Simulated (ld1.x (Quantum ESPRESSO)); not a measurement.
**Tantalum: generating and testing a PAW potential**

Task: generate the file, and judge it by its errors in other configurations, its logarithmic derivatives, its ghosts and its cutoff.

Program: ld1.x (Quantum ESPRESSO) 7.5. Reference atom: LDA (PZ), fully relativistic, spherical and spin-unpolarised. All values are calculated.

### 1 The atom and the settings

The settings as typed:

```json
{
  "element": "tantalum (Ta, Z = 73)",
  "type": "PAW",
  "frozen core": "[Kr] 4d10 4f14",
  "valence charge": "13",
  "reference configuration": "5s2 5p6 5d3 6s2 6p0",
  "partial waves": "5s (bound): rcut 1.40, rcutus 1.85 bohr; 6s (bound): rcut 1.40, rcutus 1.85 bohr; 5p (bound): rcut 1.70, rcutus 1.85 bohr; 6p (bound, empty): rcut 1.70, rcutus 1.85 bohr; 5d (bound): rcut 1.75, rcutus 2.20 bohr; 5d channel at 3.25 Ry: rcut 1.75, rcutus 2.20 bohr",
  "local potential": "all-electron potential smoothed inside 1.40 bohr (lloc = -1)",
  "core correction": "Bessel-smoothed model core inside 1.85 bohr",
  "augmentation charge": "PSQ, inside the norm-conserving radii"
}
```

The outer shells as boxes (Hund's rule for the drawing; the calculation is spin-unpolarised):

```
[Kr] core
4d [↑↓][↑↓][↑↓][↑↓][↑↓]
4f [↑↓][↑↓][↑↓][↑↓][↑↓][↑↓][↑↓]
5s [↑↓]
5p [↑↓][↑↓][↑↓]
5d [↑ ][↑ ][↑ ][  ][  ]
6s [↑↓]
6p [  ][  ][  ]
```

An earlier all-electron run gives the scale for the radii.

All-electron outer shells of the reference configuration (LDA (PZ), scalar-relativistic, ld1.x):

| shell | level (eV) | outermost node (bohr) | outermost maximum (bohr) |
| --- | --- | --- | --- |
| 4d | -222.00 | 0.22 | 0.46 |
| 5s | -73.19 | 0.54 | 0.98 |
| 5p | -39.56 | 0.58 | 1.13 |
| 4f | -24.93 | – | 0.44 |
| 6s | -5.62 | 1.32 | 2.74 |
| 5d | -3.79 | 0.65 | 1.58 |
| 6p | -1.48 | 1.59 | 3.89 |

### 2 Generation

Ta.in reads:

```
 &input
   title='Ta', zed=73., rel=2, dft='PZ', iswitch=3,
   config='[Xe] 4f14 5d3 6s2 6p0', rel_dist='average',
   nld=5, rlderiv=2.40, eminld=-7.0, emaxld=5.0, deld=0.02
 /
 &inputp
   pseudotype=3, lpaw=.true., tm=.true., lloc=-1, rcloc=1.40,
   nlcc=.true., new_core_ps=.true., rcore=1.85,
   which_augfun='PSQ', rmatch_augfun_nc=.true.,
   file_pseudopw='Ta.UPF', file_wfcaegen='ae.wfc', file_wfcncgen='nc.wfc', file_beta='beta', file_chi='chi', file_wfcusgen='us.wfc'
 /
6
5S  1  0   2.00   0.00  1.40  1.85  0.0
6S  2  0   2.00   0.00  1.40  1.85  0.0
5P  2  1   6.00   0.00  1.70  1.85  0.0
6P  3  1   0.00   0.00  1.70  1.85  0.0
5D  3  2   3.00   0.00  1.75  2.20  0.0
5D  3  2   0.00   3.25  1.75  2.20  0.0
 &test
   configts(1)='5s2 5p6 5d3 6s2 6p0'
 /
```

The run is started by

```bash
$ ld1.x < Ta.in > Ta.out
```

The output, Ta.out (without the banner and most projector matrices):

```text
     Program LD1 v.7.5
     --------------------------- All-electron run ----------------------------

     Ta
     dirac relativistic calculation

     atomic number is 73.00
     dft =PZ   lsd =0 sic =0 latt =0  beta=0.20 tr2=1.0E-14
     Exchange-correlation= PZ
                           (   1   1   0   0   0   0   0)
     mesh =1273 r(mesh) = 100.43799 a.u. xmin = -7.00 dx = 0.01250
     1 Ry =  13.60569312 eV, c = 137.03599908

     n l j   nl                  e(Ry)          e(Ha)          e(eV)
     Spin orbit split results
     1 0 0.5 1S 1( 2.00)     -4940.7455     -2470.3728    -67222.2677
     2 0 0.5 2S 1( 2.00)      -848.3984      -424.1992    -11543.0477
     2 1 0.5 2P 1( 2.00)      -811.0194      -405.5097    -11034.4810
     2 1 1.5 2P 1( 4.00)      -717.7562      -358.8781     -9765.5702
     3 0 0.5 3S 1( 2.00)      -194.3028       -97.1514     -2643.6237
     3 1 0.5 3P 1( 2.00)      -177.6663       -88.8332     -2417.2737
     3 1 1.5 3P 1( 4.00)      -157.5940       -78.7970     -2144.1752
     4 0 0.5 4S 1( 2.00)       -39.5636       -19.7818      -538.2900
     4 1 0.5 4P 1( 2.00)       -32.7092       -16.3546      -445.0307
     4 1 1.5 4P 1( 4.00)       -28.0701       -14.0350      -381.9129
     3 2 1.5 3D 1( 4.00)      -129.4268       -64.7134     -1760.9410
     3 2 2.5 3D 1( 6.00)      -125.0513       -62.5257     -1701.4100
     5 0 0.5 5S 1( 2.00)        -5.3668        -2.6834       -73.0196
     5 1 0.5 5P 1( 2.00)        -3.3746        -1.6873       -45.9135
     5 1 1.5 5P 1( 4.00)        -2.7250        -1.3625       -37.0756
     4 2 1.5 4D 1( 4.00)       -16.7910        -8.3955      -228.4533
     4 2 2.5 4D 1( 6.00)       -15.9388        -7.9694      -216.8586
     4 3 2.5 4F 1( 6.00)        -1.9083        -0.9541       -25.9632
     4 3 3.5 4F 1( 8.00)        -1.7623        -0.8812       -23.9774
     5 2 1.5 5D 1( 1.20)        -0.3051        -0.1525        -4.1505
     5 2 2.5 5D 1( 1.80)        -0.2616        -0.1308        -3.5598
     6 0 0.5 6S 1( 2.00)        -0.4132        -0.2066        -5.6223
     6 1 0.5 6P 1( 0.00)        -0.1342        -0.0671        -1.8260
     6 1 1.5 6P 1( 0.00)        -0.1001        -0.0501        -1.3624
     Averaged results
     1 0     1S 1( 2.00)     -4940.7455     -2470.3728    -67222.2677
     2 0     2S 1( 2.00)      -848.3984      -424.1992    -11543.0477
     2 1     2P 1( 6.00)      -748.8439      -374.4220    -10188.5405
     3 0     3S 1( 2.00)      -194.3028       -97.1514     -2643.6237
     3 1     3P 1( 6.00)      -164.2848       -82.1424     -2235.2081
     4 0     4S 1( 2.00)       -39.5636       -19.7818      -538.2900
     4 1     4P 1( 6.00)       -29.6164       -14.8082      -402.9522
     3 2     3D 1(10.00)      -126.8015       -63.4008     -1725.2224
     5 0     5S 1( 2.00)        -5.3668        -2.6834       -73.0196
     5 1     5P 1( 6.00)        -2.9415        -1.4708       -40.0216
     4 2     4D 1(10.00)       -16.2797        -8.1398      -221.4965
     4 3     4F 1(14.00)        -1.8249        -0.9124       -24.8285
     5 2     5D 1( 3.00)        -0.2790        -0.1395        -3.7960
     6 0     6S 1( 2.00)        -0.4132        -0.2066        -5.6223
     6 1     6P 1( 0.00)        -0.1115        -0.0557        -1.5170

     final scf error:  7.4E-15 reached in  25 iterations

     Etot =  -31233.308355 Ry,  -15616.654178 Ha, -424950.808698 eV

     Ekin =   35060.685721 Ry,   17530.342860 Ha,  477024.930601 eV
     Encl =  -77924.053749 Ry,  -38962.026874 Ha,-1060210.762204 eV
     Eh   =   12246.086222 Ry,    6123.043111 Ha,  166616.491092 eV
     Exc  =    -616.026549 Ry,    -308.013275 Ha,   -8381.468188 eV

     normalization and overlap integrals

     s(1S/1S) =  1.000000  <r> =   0.0187  <r2> =    0.0005  r(max) =   0.0116
     s(2S/2S) =  1.000000  <r> =   0.0784  <r2> =    0.0073  r(max) =   0.0670
     s(2P/2P) =  1.000000  <r> =   0.0649  <r2> =    0.0052  r(max) =   0.0503
     s(2P/2P) =  1.000000  <r> =   0.0727  <r2> =    0.0064  r(max) =   0.0570
     s(3S/3S) =  1.000000  <r> =   0.2045  <r2> =    0.0479  r(max) =   0.1891
     s(3P/3P) =  1.000000  <r> =   0.1944  <r2> =    0.0440  r(max) =   0.1776
     s(3P/3P) =  1.000000  <r> =   0.2090  <r2> =    0.0507  r(max) =   0.1915
     s(4S/4S) =  1.000000  <r> =   0.4589  <r2> =    0.2381  r(max) =   0.4315
     s(4P/4P) =  1.000000  <r> =   0.4645  <r2> =    0.2460  r(max) =   0.4315
     s(4P/4P) =  1.000000  <r> =   0.4979  <r2> =    0.2823  r(max) =   0.4593
     s(3D/3D) =  1.000000  <r> =   0.1830  <r2> =    0.0393  r(max) =   0.1491
     s(3D/3D) =  1.000000  <r> =   0.1875  <r2> =    0.0412  r(max) =   0.1529
     s(5S/5S) =  1.000000  <r> =   1.1004  <r2> =    1.3628  r(max) =   0.9847
     s(5P/5P) =  1.000000  <r> =   1.2197  <r2> =    1.6901  r(max) =   1.0613
     s(5P/5P) =  1.000000  <r> =   1.3285  <r2> =    2.0078  r(max) =   1.1440
     s(4D/4D) =  1.000000  <r> =   0.5167  <r2> =    0.3099  r(max) =   0.4536
     s(4D/4D) =  1.000000  <r> =   0.5282  <r2> =    0.3238  r(max) =   0.4651
     s(4F/4F) =  1.000000  <r> =   0.6339  <r2> =    0.5114  r(max) =   0.4369
     s(4F/4F) =  1.000000  <r> =   0.6449  <r2> =    0.5308  r(max) =   0.4424
     s(5D/5D) =  1.000000  <r> =   2.1852  <r2> =    5.8834  r(max) =   1.5637
     s(5D/5D) =  1.000000  <r> =   2.2955  <r2> =    6.5271  r(max) =   1.6234
     s(6S/6S) =  1.000000  <r> =   3.2798  <r2> =   12.2787  r(max) =   2.7443
     s(6P/6P) =  1.000000  <r> =   4.4953  <r2> =   23.5442  r(max) =   3.6130
     s(6P/6P) =  1.000000  <r> =   4.9907  <r2> =   29.0660  r(max) =   3.9930

     ------------------------ End of All-electron run ------------------------

     --------------------- Generating PAW atomic setup --------------------

      Generating local potential from pseudized AE potential:
      Matching radius rcloc =   1.4000

      Local pseudo, rcloc= 1.397 Estimated cut-off energy=    12.80 Ry

      Computing core charge for nlcc:

       r > 1.86 : true rho core
      Core charge pseudized with two Bessel functions
      Integrated core pseudo-charge :   2.26

     Fully relativistic calculation: |psi|^2

     Wfc 5S LC norm =  0.99959918 SC norm =  0.00040075 missing  0.00000007
     Speed at rcutus      0.643 a.u.,  v/c =  0.004694,  (v/c)^2 = -0.00002204

     Wfc 6S LC norm =  0.99995519 SC norm =  0.00004192 missing  0.00000289
     Speed at rcutus      0.594 a.u.,  v/c =  0.004333,  (v/c)^2 =  0.00001878

     Wfc 5P LC norm =  0.99967458 SC norm =  0.00032531 missing  0.00000011
     Speed at rcutus      0.450 a.u.,  v/c =  0.003283,  (v/c)^2 = -0.00001078

     Wfc 5P LC norm =  0.99972326 SC norm =  0.00027611 missing  0.00000063
     Speed at rcutus      0.216 a.u.,  v/c =  0.001573,  (v/c)^2 = -0.00000248

     Wfc 6P LC norm =  0.99997748 SC norm =  0.00002171 missing  0.00000081
     Speed at rcutus      0.271 a.u.,  v/c =  0.001978,  (v/c)^2 =  0.00000391

     Wfc 6P LC norm =  0.99998181 SC norm =  0.00001508 missing  0.00000312
     Speed at rcutus      0.140 a.u.,  v/c =  0.001022,  (v/c)^2 =  0.00000104

     Wfc 5D LC norm =  0.99989186 SC norm =  0.00010806 missing  0.00000007
     Speed at rcutus      0.728 a.u.,  v/c =  0.005312,  (v/c)^2 =  0.00002821

     Wfc 5D LC norm =  0.99990134 SC norm =  0.00009239 missing  0.00000627
     Speed at rcutus      0.741 a.u.,  v/c =  0.005409,  (v/c)^2 =  0.00002926
      Wfc-us  5S rcutus= 1.840  Estimated cut-off energy=    16.49 Ry
      Wfc-us  6S rcutus= 1.840  Estimated cut-off energy=    33.40 Ry
      Wfc-us  5P rcutus= 1.840  Estimated cut-off energy=    25.07 Ry
      Wfc-us  5P rcutus= 1.840  Estimated cut-off energy=    24.63 Ry
      Wfc-us  6P rcutus= 1.840  Estimated cut-off energy=    45.70 Ry
      Wfc-us  6P rcutus= 1.840  Estimated cut-off energy=    42.62 Ry
      Wfc-us  5D rcutus= 2.191  Estimated cut-off energy=    23.82 Ry
      Wfc-us  5D rcutus= 2.191  Estimated cut-off energy=    23.72 Ry
      Wfc-us  5D rcutus= 2.191  Estimated cut-off energy=    44.49 Ry
      Wfc-us  5D rcutus= 2.191  Estimated cut-off energy=    44.09 Ry

     Required augmentation: PSQ   radius:    2.200000
      Problem with multipole  9  2:  9  2 l3=  0     -0.0000114
      Problem with multipole  9  2:  9  2 l3=  2     -0.0000349
      Problem with multipole  9  2:  9  2 l3=  4     -0.0001067
      Problem with multipole  9  2: 10  2 l3=  4     -0.0000118

     Q pseudized with Bessel functions
     Expected ecutrho=     197.7493 due to l1=  1   l2=  2

     Estimated PAW energy = -712.343521 Ryd

     The PAW screened D coefficients
    12.30337     7.18980     0.00000     0.00000     0.00000     0.00000
     0.00000     0.00000     0.00000     0.00000
     7.18980     3.76266     0.00000     0.00000     0.00000     0.00000
     0.00000     0.00000     0.00000     0.00000
     0.00000     0.00000     2.04489     0.00000     1.39977     0.00000
     0.00000     0.00000     0.00000     0.00000
     0.00000     0.00000     0.00000     2.91998     0.00000     1.02376
     0.00000     0.00000     0.00000     0.00000
     0.00000     0.00000     1.39977     0.00000     0.54702     0.00000
     0.00000     0.00000     0.00000     0.00000
     0.00000     0.00000     0.00000     1.02376     0.00000     0.30439
     0.00000     0.00000     0.00000     0.00000
     0.00000     0.00000     0.00000     0.00000     0.00000     0.00000
     0.19963     0.00000     0.81639     0.00000
     0.00000     0.00000     0.00000     0.00000     0.00000     0.00000
     0.00000     0.22482     0.00000     0.76855
     0.00000     0.00000     0.00000     0.00000     0.00000     0.00000
     0.81639     0.00000     0.35556     0.00000
     0.00000     0.00000     0.00000     0.00000     0.00000     0.00000
     0.00000     0.76855     0.00000     0.44891

     The PAW descreened D coefficients (US)
     2.55109     0.10806     0.00000     0.00000     0.00000     0.00000
     0.00000     0.00000     0.00000     0.00000
     0.10806    -0.85739     0.00000     0.00000     0.00000     0.00000
     0.00000     0.00000     0.00000     0.00000
     0.00000     0.00000     2.94148     0.00000    -0.73654     0.00000
     0.00000     0.00000     0.00000     0.00000
     0.00000     0.00000     0.00000     1.87705     0.00000    -0.19827
     0.00000     0.00000     0.00000     0.00000
     0.00000     0.00000    -0.73654     0.00000    -0.71214     0.00000
     0.00000     0.00000     0.00000     0.00000
     0.00000     0.00000     0.00000    -0.19827     0.00000    -0.17347
     0.00000     0.00000     0.00000     0.00000
     0.00000     0.00000     0.00000     0.00000     0.00000     0.00000
     3.46707     0.00000     0.98405     0.00000
     0.00000     0.00000     0.00000     0.00000     0.00000     0.00000
     0.00000     1.59418     0.00000     0.88450
     0.00000     0.00000     0.00000     0.00000     0.00000     0.00000
     0.98405     0.00000    68.18067     0.00000
     0.00000     0.00000     0.00000     0.00000     0.00000     0.00000
     0.00000     0.88450     0.00000     0.70969

     ------------------- End of pseudopotential generation -------------------

     [... the all-electron block is printed once more ...]


     Computing logarithmic derivative in   2.40683
     Computing logarithmic derivative in   2.40683
     Computing the partial wave expansion
     R is outside the sphere for l=    0 j= 0.50
     R is outside the sphere for l=    0 j= 0.50
     R is outside the sphere for l=    1 j= 0.50
     R is outside the sphere for l=    1 j= 0.50
     R is outside the sphere for l=    1 j= 1.50
     R is outside the sphere for l=    1 j= 1.50
     R is outside the sphere for l=    2 j= 1.50
     R is outside the sphere for l=    2 j= 1.50
     R is outside the sphere for l=    2 j= 2.50
     R is outside the sphere for l=    2 j= 2.50

     ---------------------- Testing the pseudopotential ----------------------

     Ta
     dirac relativistic calculation

     atomic number is 73.00   valence charge is 13.00
     dft = SLA  PZ   NOGX NOGC   lsd =0 sic =0 latt =0  beta=0.20 tr2=1.0E-14
     mesh =1273 r(mesh) = 100.43799 xmin = -7.00 dx = 0.01250

     n l  j  nl             e AE (Ry)       e PS (Ry)    De AE-PS (Ry)
     1 0 0.5 5S   1( 2.00)       -5.36684       -5.36684        0.00000
     2 1 0.5 5P   1( 2.00)       -3.37458       -3.37458        0.00000
     2 1 1.5 5P   1( 4.00)       -2.72501       -2.72501        0.00000
     3 2 1.5 5D   1( 1.20)       -0.30505       -0.30505        0.00000
     3 2 2.5 5D   1( 1.80)       -0.26164       -0.26164        0.00000
     2 0 0.5 6S   1( 2.00)       -0.41323       -0.41323       -0.00000
     3 1 0.5 6P   1( 0.00)       -0.13421       -0.13420       -0.00001
     3 1 1.5 6P   1( 0.00)       -0.10014       -0.10014       -0.00000

     eps = 3.3E-16  iter =  4

     Etot =  -31233.308355 Ry,  -15616.654178 Ha, -424950.808698 eV
     Etotps =  -712.343520 Ry,    -356.171760 Ha,   -9691.927329 eV

     Ekin =     236.206492 Ry,     118.103246 Ha,    3213.753039 eV
     Encl =    -422.823242 Ry,    -211.411621 Ha,   -5752.803281 eV
     Ehrt =      90.299791 Ry,      45.149896 Ha,    1228.591251 eV
     Ecxc =    -616.026561 Ry,    -308.013280 Ha,   -8381.468339 eV
     (Ecc =      -1.963792 Ry,      -0.981896 Ha,     -26.718747 eV)

     ---------------------- End of pseudopotential test ----------------------
```

Wall time 4.2 s (1 thread, shared host). This counts the later configuration tests of the new file too.

(Continued in part 2 of 2.)
